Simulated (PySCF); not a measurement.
# CH5BClP (SMILES CB(P)Cl) at PBE/STO-3G

Aim: the vertical ionisation energy of CH5BClP at PBE/STO-3G, from 2 runs. 

The results are computed with PySCF 2.14.0.

### 1 The system as given

CH5BClP has 9 atoms, charge 0, and is taken as a singlet. As SMILES, `CB(P)Cl`. The shape is that of a GFN2-xTB optimisation. This is one conformer, not always the lowest.

Bond lengths: C1–B2 1.579 Å, B2–P3 1.903 Å, B2–Cl4 1.712 Å, C1–H5 1.091 Å, C1–H6 1.089 Å, C1–H7 1.087 Å, P3–H8 1.382 Å, P3–H9 1.381 Å. Some angles: C1–B2–P3 121.7°, C1–B2–Cl4 120.2°, P3–B2–Cl4 117.6°, B2–C1–H5 109.3°, B2–C1–H6 112.5°, B2–C1–H7 113.4°, B2–P3–H8 98.4°, B2–P3–H9 98.6°, H5–C1–H6 105.8°, H5–C1–H7 107.2°.

### 2 The energy at PBE/STO-3G

File input.py:

```python
# CB(P)Cl
from pyscf import gto, dft

mol = gto.M(
    atom='''
C   -0.104010   1.173610  -0.518770
B   -0.220220  -0.393650  -0.369930
P    0.906160  -1.373220   0.810870
Cl  -1.229290  -1.287310  -1.425480
H    0.849320   1.422560  -0.988050
H   -0.103370   1.684690   0.442660
H   -0.887940   1.609040  -1.133070
H   -0.025350  -2.287020   1.266340
H    0.814710  -0.548720   1.915420
''',
    max_memory=1860,
    verbose=3,
    basis='sto-3g',
)

myscf = dft.RKS(mol)
myscf.xc = 'pbe'
myscf.conv_tol = 1e-10
myscf.grids.level = 4
myscf.kernel()
if not myscf.converged:
    myscf = myscf.newton().run(myscf.mo_coeff, myscf.mo_occ)

energy = myscf.e_tot
print(f'total energy: {energy:.8f} hartree')
```

Command:

```console
$ OMP_NUM_THREADS=1 python input.py
```

Output:

```text
converged SCF energy = -857.431108649913
total energy: -857.43110865 hartree
```

Run time: 5.4 s. Hardware: 1 thread of Arm Neoverse V1, shared host; peak memory 0.25 GiB.

### 3 The doublet cation at the same level

File input.py:

```python
from pyscf import gto, dft

mol = gto.Mole()
mol.atom = '''
C     -0.104010     1.173610    -0.518770
B     -0.220220    -0.393650    -0.369930
P      0.906160    -1.373220     0.810870
Cl    -1.229290    -1.287310    -1.425480
H      0.849320     1.422560    -0.988050
H     -0.103370     1.684690     0.442660
H     -0.887940     1.609040    -1.133070
H     -0.025350    -2.287020     1.266340
H      0.814710    -0.548720     1.915420
'''
mol.basis = 'sto-3g'
mol.spin = 1
mol.verbose = 4
mol.max_memory = 1860
mol.charge = 1
mol.build()

ks = dft.UKS(mol)
ks.xc = 'pbe'
ks.grids.level = 4
ks.conv_tol = 1e-10
ks.kernel()
if not ks.converged:
    ks = ks.newton().run(ks.mo_coeff, ks.mo_occ)

etot = ks.e_tot
print(f'total energy: {etot:.8f} hartree')
```

Command:

```console
$ OMP_NUM_THREADS=1 python input.py
```

Output:

```text
PySCF version 2.14.0

[... 61 lines left out ...]
WARN: HOMO -0.25837647821637 >= LUMO -0.258376478216375
[... 50 lines left out ...]
converged SCF energy = -857.158079899195  <S^2> = 0.75194612  2S+1 = 2.0019452
total energy: -857.15807990 hartree
```

Wall time 9.9 s (1 thread of Arm Neoverse V1, shared host); peak memory 0.26 GiB.

### 4 Summary of results

Level: PBE/STO-3G.

```
                                          quantity          value
                     singlet CH5BClP: total energy  -857.43111 Eh
                    singlet CH5BClP: dipole moment         1.71 D
                      singlet CH5BClP: HOMO energy       -3.61 eV
                      singlet CH5BClP: LUMO energy        0.65 eV
                    singlet CH5BClP: HOMO–LUMO gap        4.26 eV
                      doublet cation: total energy  -857.15808 Eh
doublet cation: HOMO energy (highest over α and β)      -11.97 eV
 doublet cation: LUMO energy (lowest over α and β)      -11.07 eV
                              doublet cation: ⟨S²⟩          0.752
vertical ionisation energy (to the doublet cation)       7.429 eV
```

In words: The vertical ionisation energy comes to 7.43 eV (717 kJ/mol). The negative HOMO energy of the first species, 3.61 eV, lies 3.82 eV below that difference. In a minimal basis such a difference can be off by several eV, whatever the method. Mulliken charges (singlet CH5BClP) run from -0.34 on C1 to +0.23 on P3; they depend strongly on the basis. Mulliken charges (doublet cation) run from -0.33 on C1 to +0.53 on P3; they depend strongly on the basis.
